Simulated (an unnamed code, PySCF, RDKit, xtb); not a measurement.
# Isomers of ZrH3ClO3, a sample narrowed down, part 2 of 2

A sample of isomers of ZrH3ClO3 is drawn. Aim: find which of them has the lowest free energy at 298.15 K, then its properties. The sample is small against all isomers, and the most stable one of this formula need not be in it. One structure proposed beforehand is put among the starts (marked given), to see whether the search confirms or beats it.

xtb, the unnamed code and PySCF; isolated molecules.

## (11) c759 at CCSD(T)/def2-SVP

input.yaml

```yaml
crystal:
  periodic: [false, false, false]
  atoms:
    - {symbol: Cl, position_ang: [0.345302, -0.027157, -2.428122]}
    - {symbol: O, position_ang: [-1.862149, 0.886314, 0.166400]}
    - {symbol: O, position_ang: [1.796779, -0.608586, 0.560659]}
    - {symbol: O, position_ang: [1.036920, 0.466796, 1.162496]}
    - {symbol: Zr, position_ang: [-0.329604, -0.176912, -0.156996]}
    - {symbol: H, position_ang: [-2.590284, 1.487248, 0.327898]}
    - {symbol: H, position_ang: [2.514480, -0.148572, 0.094275]}
    - {symbol: H, position_ang: [-0.911433, -1.879129, 0.273371]}
basis:
  gaussian: {orbitals: def2-SVP}
correlation: {method: ccsd_t, frozen_orbitals: {Zr: 0, H: 0, O: 1, Cl: 5}}
```

On the command line:

```sh
$ dft run input.yaml --threads 2 --pin off --max-ram 5220MiB --events-out events.jsonl --progress --plain --runs-dir runs
```

Output, shortened:

```text
Warning: RAYON_NUM_THREADS=2 ignored (pool sized by the plan → 2); use --threads N
Functional definition: HF
  name "HF"
[...]
1033 factors; integrals over basis functions are off by at most 8.3e-4 eV
[...]
mean field -19922.24192643 eV, -732.1288870156 hartree, gradient 1.5e-6 eV, S^2 0.000000; 0 other end points of the search recorded, 0 dependent functions left out
8 core orbitals not correlated: weight in the atoms' cores, before any rotation towards them, 1.000 or more for the frozen orbitals, at most 0.000 for the correlated occupied ones
reference -19922.24192643 eV, -732.1288870156 hartree; 20, 20 occupied and 78, 78 virtual orbitals, 1033 factors
second order -25.76155556 eV of doubles, -0.00000000 eV of singles
cycle   1  -25.54151092 eV  change    2.2e-1 eV  update   1.6e-1
[...]
cycle  10  -26.47568853 eV  change   -5.0e-6 eV  update   4.3e-5
perturbative correction -0.81454463 eV, -0.0299339630 hartree
Total energy: -19949.53215958 eV, -733.1317845861 hartree
```

It took 15 s on 2 threads of Arm Neoverse V2, shared host.

## (12) Free energies and the winner

Energies in kcal/mol from c544; G adds the thermal terms to the CCSD(T)/def2-SVP + MP2/def2-TZVPP - MP2/def2-SVP energy. The columns left of the relaxed level are at the tight-binding geometries.

```csv
label,SMILES,spin,GFN2-xTB,HF/STO-3G,r2SCAN-D4/def2-SVP,PBE0-D4/def2-SVP,HF/def2-SVP,MP2/def2-SVP,CCSD(T)/def2-SVP + MP2/def2-TZVPP - MP2/def2-SVP,G,share at equilibrium,T1
c544,[OH][Zr]([OH])([OH])[Cl] ‡,singlet,0.0,0.0,0.0,0.0,0.0,0.0,0.0,0.0,100.0 %,0.017
c759,[OH][ZrH]1([Cl])[O][OH]1 ‡,singlet,44.7,65.1,112.9,117.3,127.8,126.0,117.0,115.5,< 0.1 %,0.019
```

‡ marks the bonded skeleton alone, with all bonds drawn single: no Lewis structure was assigned that passes a check against the bond lengths.

Lowest found: c544, `[OH][Zr]([OH])([OH])[Cl]` ‡, a singlet of point group C3v. Bond lengths: Cl1–Zr5 2.387 Å, O2–Zr5 1.910 Å, O3–Zr5 1.910 Å, O4–Zr5 1.910 Å, O2–H6 0.956 Å, O3–H7 0.956 Å, O4–H8 0.956 Å. Angles: Cl1–Zr5–O2 109.0°, Cl1–Zr5–O3 109.0°, Cl1–Zr5–O4 109.0°, O2–Zr5–O3 110.0°, O2–Zr5–O4 110.0°, O3–Zr5–O4 110.0°, Zr5–O2–H6 175.5°, Zr5–O3–H7 175.5°, Zr5–O4–H8 175.5°.

```xyz
8

Cl    0.4205    0.6579   -2.7026
O    -1.4088    1.3618    0.2069
O     1.5506    0.4329    0.6108
O    -0.6313   -1.6316   -0.2616
Zr   -0.0427    0.1790   -0.4109
H    -2.0874    1.9199    0.5823
H     2.3087    0.5408    1.1823
H    -0.9315   -2.5266   -0.1133
```

‡ marks the bonded skeleton alone, with all bonds drawn single: no Lewis structure was assigned that passes a check against the bond lengths.

## (13) Density, orbitals and dipole (PBE0/def2-TZVPD)

input.yaml

```yaml
crystal:
  periodic: [false, false, false]
  atoms:
    - {symbol: Cl, position_ang: [0.420517, 0.657898, -2.702637]}
    - {symbol: O, position_ang: [-1.408793, 1.361812, 0.206858]}
    - {symbol: O, position_ang: [1.550627, 0.432876, 0.610787]}
    - {symbol: O, position_ang: [-0.631320, -1.631615, -0.261582]}
    - {symbol: Zr, position_ang: [-0.042688, 0.178962, -0.410887]}
    - {symbol: H, position_ang: [-2.087418, 1.919943, 0.582329]}
    - {symbol: H, position_ang: [2.308739, 0.540800, 1.182307]}
    - {symbol: H, position_ang: [-0.931479, -2.526563, -0.113285]}
basis:
  gaussian: {orbitals: def2-TZVPD}
total_charge: 0
magnetization: {spin_polarized: false, initial_magnetization: 0}
hamiltonian: {xc: {name: PBE0}}
output: {forces: true, orbitals: {seedname: orbitals}}
```

On the command line:

```sh
$ dft run input.yaml --threads 2 --pin off --max-ram 5220MiB --events-out events.jsonl --progress --plain --runs-dir runs
```

Output, shortened:

```text
Warning: RAYON_NUM_THREADS=2 ignored (pool sized by the plan → 2); use --threads N
[... 2 set-up lines as earlier in the session ...]
[...]
1412 factors; their error is unknown
[...]
mean field -19993.08614700 eV, -734.7323641017 hartree, gradient 1.5e-5 eV, S^2 0.000000; 0 other end points of the search recorded, 0 dependent functions left out
[...]
reference -19993.08620338 eV, -734.7323661736 hartree; 28, 28 occupied and 205, 205 virtual orbitals, 1412 factors
Total energy: -19993.08620338 eV, -734.7323661736 hartree
Atom 0 at     0.420517     0.657898    -2.702637 Å, force    -0.010465    -0.010830     0.051667 eV/Å
Atom 1 at    -1.408793     1.361812     0.206858 Å, force    -0.142726     0.124275     0.062674 eV/Å
Atom 2 at     1.550627     0.432876     0.610787 Å, force     0.167262     0.027054     0.104886 eV/Å
Atom 3 at    -0.631320    -1.631615    -0.261582 Å, force    -0.061133    -0.189270     0.013600 eV/Å
Atom 4 at    -0.042688     0.178962    -0.410887 Å, force     0.012736     0.013194    -0.062590 eV/Å
Atom 5 at    -2.087418     1.919943     0.582329 Å, force     0.124149    -0.106380    -0.058716 eV/Å
Atom 6 at     2.308739     0.540800     1.182307 Å, force    -0.143458    -0.022415    -0.095153 eV/Å
Atom 7 at    -0.931479    -2.526563    -0.113285 Å, force     0.053635     0.164373    -0.016368 eV/Å
Dipole moment:    -0.146491    -0.151706     0.725923 e Å
```

Wall time 8.7 s (2 threads of Arm Neoverse V2, shared host); peak memory 0.68 GiB.

## (14) Frequencies after a tight-binding relaxation (GFN2-xTB)

start.xyz

```xyz
8
c544
Cl     0.420517     0.657898    -2.702637
O     -1.408793     1.361812     0.206858
O      1.550627     0.432876     0.610787
O     -0.631320    -1.631615    -0.261582
Zr    -0.042688     0.178962    -0.410887
H     -2.087418     1.919943     0.582329
H      2.308739     0.540800     1.182307
H     -0.931479    -2.526563    -0.113285
```

On the command line:

```sh
$ xtb start.xyz --gfn 2 --ohess tight
```

Output, shortened:

```text
* xtb version 6.7.1
[...]
          :  # basis functions                  35          :
[...]
          :  # electrons                        32          :
[...]
          :  Hamiltonian                  GFN2-xTB          :
[...]
          :  net charge                          0          :
          :  unpaired electrons                  0          :
[...]
   *** convergence criteria satisfied after 13 iterations ***
[...]
   *** GEOMETRY OPTIMIZATION CONVERGED AFTER 41 ITERATIONS ***
[...]
   *** convergence criteria satisfied after 3 iterations ***
[...]
         ::                     SUMMARY                     ::
         :::::::::::::::::::::::::::::::::::::::::::::::::::::
         :: total energy             -20.061246164428 Eh    ::
         :: gradient norm              0.000736166358 Eh/a0 ::
         :: HOMO-LUMO gap              4.274833581971 eV    ::
         ::.................................................::
         :: SCC energy               -20.155386509726 Eh    ::
         :: -> isotropic ES            0.142148286982 Eh    ::
         :: -> anisotropic ES         -0.004026085494 Eh    ::
         :: -> anisotropic XC         -0.004903851454 Eh    ::
         :: -> dispersion             -0.003895252185 Eh    ::
         :: repulsion energy           0.094140345299 Eh    ::
         :: add. restraining           0.000000000000 Eh    ::
         :: total charge              -0.000000000000 e     ::
         :::::::::::::::::::::::::::::::::::::::::::::::::::::
[...]
        16        2.0000           -0.4198794             -11.4255 (HOMO)
        17                         -0.2627822              -7.1507 (LUMO)
[...]
     #   Z          covCN         q      C6AA      α(0)
     1  17          0.735    -0.350   110.179    16.056
     2   8          1.507    -0.634    26.120     6.892
     3   8          1.507    -0.634    26.115     6.892
     4   8          1.507    -0.634    26.121     6.892
     5  40          3.020     1.290    97.661    23.780
     6   1          0.864     0.321     0.654     1.267
     7   1          0.867     0.320     0.655     1.268
     8   1          0.864     0.320     0.655     1.268
[...]
          | TOTAL ENERGY              -20.061246164444 Eh   |
          | TOTAL ENTHALPY            -20.016019511597 Eh   |
          | TOTAL FREE ENERGY         -20.061251460894 Eh   |
          | GRADIENT NORM               0.000736217358 Eh/α |
[...]
```

## (15) Electronic excitations (TD-PBE0/def2-SVPD)

An in-house driver calls PySCF's response routines at TD-PBE0/def2-SVPD; it has no typed input.

Output:

```text
coarse grid: 37480 points
cycle   1  E = -733.8015422135  dE = -5.737e+00  |g| = 1.448e+00  |ddm| = 5.884e+00
cycle   2  E = -733.3672881188  dE =  4.343e-01  |g| = 2.034e+00  |ddm| = 3.732e+00
cycle   3  E = -734.3013364674  dE = -9.340e-01  |g| = 2.796e-01  |ddm| = 1.788e+00
cycle   4  E = -734.3073297974  dE = -5.993e-03  |g| = 2.256e-01  |ddm| = 6.739e-01
cycle   5  E = -734.3189665548  dE = -1.164e-02  |g| = 1.188e-02  |ddm| = 2.559e-01
cycle   6  E = -734.3189989964  dE = -3.244e-05  |g| = 3.986e-03  |ddm| = 2.701e-02
cycle   7  E = -734.3190038597  dE = -4.863e-06  |g| = 7.680e-04  |ddm| = 7.818e-03
final grid: 75896 points
cycle   8  E = -734.3190744306  dE = -3.499e-08  |g| = 8.594e-04  |ddm| = 5.377e-03
cycle   9  E = -734.3190742953  dE =  1.353e-07  |g| = 1.111e-03  |ddm| = 3.594e-03
cycle  10  E = -734.3190746374  dE = -3.421e-07  |g| = 1.007e-04  |ddm| = 1.880e-03
cycle  11  E = -734.3190746394  dE = -2.025e-09  |g| = 2.187e-05  |ddm| = 1.454e-04
cycle  12  E = -734.3190746395  dE = -8.072e-11  |g| = 8.647e-06  |ddm| = 2.381e-05
converged SCF energy = -734.3190746395

Static polarisability (au): isotropic 66.323, principal 63.552 63.554 71.865

Singlet excitations
state   eV       nm        f      main configurations
  1   6.7850    182.7   0.00000   H->L+1 0.47, H-1->L+2 0.47
  2   6.8488    181.0   0.00268   H-1->L+2 0.44, H->L+1 0.43
  3   6.8489    181.0   0.00269   H->L+2 0.43, H-1->L+1 0.43
  4   7.2499    171.0   0.00221   H-2->L+1 0.59, H-2->L+2 0.27
  5   7.2500    171.0   0.00222   H-2->L+2 0.59, H-2->L+1 0.27
  6   7.3126    169.5   0.10976   H->L+2 0.37, H-1->L+1 0.37
  7   7.3295    169.2   0.01204   H->L 0.58, H-1->L 0.36
  8   7.3296    169.2   0.01204   H-1->L 0.58, H->L 0.36

Triplet excitations (Tamm-Dancoff, eV): 6.4323 6.5715 6.5718
```

The roots found:

| excited state | energy (eV) | strength |
| --- | --- | --- |
| 1 | 6.785 | 0.0000 |
| 2 | 6.849 | 0.0027 |
| 3 | 6.849 | 0.0027 |
| 4 | 7.250 | 0.0022 |
| 5 | 7.250 | 0.0022 |
| 6 | 7.313 | 0.1098 |
| 7 | 7.330 | 0.0120 |
| 8 | 7.330 | 0.0120 |

## (16) The cation at the same geometry (PBE0/def2-TZVPD)

Changes to input.yaml since step 13:

```diff
@@ -1 +1,4 @@
+basis:
+  gaussian:
+    orbitals: def2-TZVPD
 crystal:
@@ -11,7 +14,7 @@
     - {symbol: H, position_ang: [-0.931479, -2.526563, -0.113285]}
-basis:
-  gaussian: {orbitals: def2-TZVPD}
-total_charge: 0
-magnetization: {spin_polarized: false, initial_magnetization: 0}
-hamiltonian: {xc: {name: PBE0}}
-output: {forces: true, orbitals: {seedname: orbitals}}
+total_charge: 1
+magnetization:
+  spin_polarized: true
+  initial_magnetization: 1
+hamiltonian:
+  xc: pbe0
```

On the command line:

```sh
$ dft run input.yaml --threads 2 --pin off --max-ram 5220MiB --events-out events.jsonl --progress --plain --runs-dir runs
```

Output, shortened:

```text
Warning: RAYON_NUM_THREADS=2 ignored (pool sized by the plan → 2); use --threads N
[... 2 set-up lines as earlier in the session ...]
[...]
1412 factors; their error is unknown
[...]
mean field -19982.34772647 eV, -734.3377344260 hartree, gradient 5.0e-6 eV, S^2 0.764526; 7 other end points of the search recorded, 0 dependent functions left out
reference -19982.34777996 eV, -734.3377363918 hartree; 28, 27 occupied and 205, 206 virtual orbitals, 1412 factors
Total energy: -19982.34777996 eV, -734.3377363918 hartree
```

Run time: 3.2 min. Hardware: 2 threads of Arm Neoverse V2, shared host; peak memory 1.2 GiB.

Difference from the parent: 10.74 eV.

## (17) The anion at the same geometry (PBE0/def2-TZVPD)

Changes to input.yaml since step 16:

```diff
@@ -1,4 +1 @@
-basis:
-  gaussian:
-    orbitals: def2-TZVPD
 crystal:
@@ -14,7 +11,7 @@
     - {symbol: H, position_ang: [-0.931479, -2.526563, -0.113285]}
-total_charge: 1
-magnetization:
-  spin_polarized: true
-  initial_magnetization: 1
-hamiltonian:
-  xc: pbe0
+basis:
+  gaussian: {orbitals: def2-TZVPD}
+total_charge: -1
+magnetization: {spin_polarized: true, initial_magnetization: 1}
+hamiltonian: {xc: {name: PBE0}}
+scf: {lower_state_search: off}
```

On the command line:

```sh
$ dft run input.yaml --threads 2 --pin off --max-ram 5220MiB --events-out events.jsonl --progress --plain --runs-dir runs
```

Output, shortened:

```text
Warning: RAYON_NUM_THREADS=2 ignored (pool sized by the plan → 2); use --threads N
[... 2 set-up lines as earlier in the session ...]
[...]
1412 factors; their error is unknown
[...]
mean field -19992.63999183 eV, -734.7159682017 hartree, gradient 3.3e-6 eV, S^2 0.750184; 0 other end points of the search recorded, 0 dependent functions left out
reference -19992.64002759 eV, -734.7159695157 hartree; 29, 28 occupied and 204, 205 virtual orbitals, 1412 factors
Total energy: -19992.64002759 eV, -734.7159695157 hartree
Checks for a lower state left out: stability, starts, cluster_reference, orbital_swaps, neighbouring_geometries, increment
```

Run time: 9.3 s. Hardware: 2 threads of Arm Neoverse V2, shared host; peak memory 0.75 GiB.

Parent less the species with the added electron: -0.45 eV. The extra electron isn't bound at this geometry, so the number measures the basis, not the molecule.

## (18) The triplet at the same geometry (PBE0/def2-TZVPD)

Changes to input.yaml since step 17:

```diff
@@ -13,5 +13,3 @@
   gaussian: {orbitals: def2-TZVPD}
-total_charge: -1
-magnetization: {spin_polarized: true, initial_magnetization: 1}
+magnetization: {spin_polarized: true, initial_magnetization: 2}
 hamiltonian: {xc: {name: PBE0}}
-scf: {lower_state_search: off}
```

On the command line:

```sh
$ dft run input.yaml --threads 2 --pin off --max-ram 5220MiB --events-out events.jsonl --progress --plain --runs-dir runs
```

Output, shortened:

```text
Warning: RAYON_NUM_THREADS=2 ignored (pool sized by the plan → 2); use --threads N
[... 2 set-up lines as earlier in the session ...]
[...]
1412 factors; their error is unknown
[...]
mean field -19986.39652618 eV, -734.4865250710 hartree, gradient 1.8e-6 eV, S^2 2.007308; 18 other end points of the search recorded, 0 dependent functions left out
reference -19986.39658617 eV, -734.4865272754 hartree; 29, 27 occupied and 204, 206 virtual orbitals, 1412 factors
Total energy: -19986.39658617 eV, -734.4865272754 hartree
```

Wall time 2.8 min (2 threads of Arm Neoverse V2, shared host); peak memory 1.3 GiB.

It lies 6.69 eV above the singlet.

## (19) Results

The summary covers parts 1 to 2.

```
                                                   quantity                                                                   value
                                     lowest structure found                                [OH][Zr]([OH])([OH])[Cl] ‡, singlet, C3v
                                              next finalist         [OH][ZrH]1([Cl])[O][OH]1 ‡, singlet, 115.5 kcal/mol higher in G
                  share at equilibrium, among the finalists                                                                 100.0 %
                                                     funnel  10 starts, 6 minima at GFN2-xTB, 6 screening runs, 3 relaxed, 2 ranked
harmonic wavenumbers, lowest and highest (PBE0-D4/def2-SVP)                                                       128 and 4036 cm⁻¹
                        rotational constants, same geometry                                          0.09455, 0.05666, 0.05666 cm⁻¹
                            dipole moment (PBE0/def2-TZVPD)                                                                  3.63 D
                              HOMO energy (PBE0/def2-TZVPD)                                                                -8.62 eV
                              LUMO energy (PBE0/def2-TZVPD)                                                                -0.42 eV
                            HOMO–LUMO gap (PBE0/def2-TZVPD)                                                                 8.19 eV
                      lowest excitation (TD-PBE0/def2-SVPD)                                                     6.79 eV (f = 0.000)
        lowest triplet excitation, same level, Tamm-Dancoff                                                                 6.43 eV
                                 vertical ionisation energy                                                                10.74 eV
                                 vertical electron affinity                      -0.45 eV (unbound: the value depends on the basis)
                              vertical triplet less singlet                                                                +6.69 eV
```

What this shows: `[OH][Zr]([OH])([OH])[Cl]` ‡ comes out lowest. Among the finalists first place is clear (115.5 kcal/mol); structures outside the list aren't covered. GFN2-xTB, HF/STO-3G, r2SCAN-D4/def2-SVP, PBE0-D4/def2-SVP, HF/def2-SVP and MP2/def2-SVP already put its bonding pattern lowest among the structures in one piece. Spin-orbit coupling, which matters for elements this heavy, is left out. The structure proposed beforehand is the winner. Lowest found is not proven lowest: the search is finite, and each finalist counts with one conformer. Only 1 drawn pattern was tried, so whole families of isomers are missing, and the result ranks this sample alone.

‡ marks the bonded skeleton alone, with all bonds drawn single: no Lewis structure was assigned that passes a check against the bond lengths.
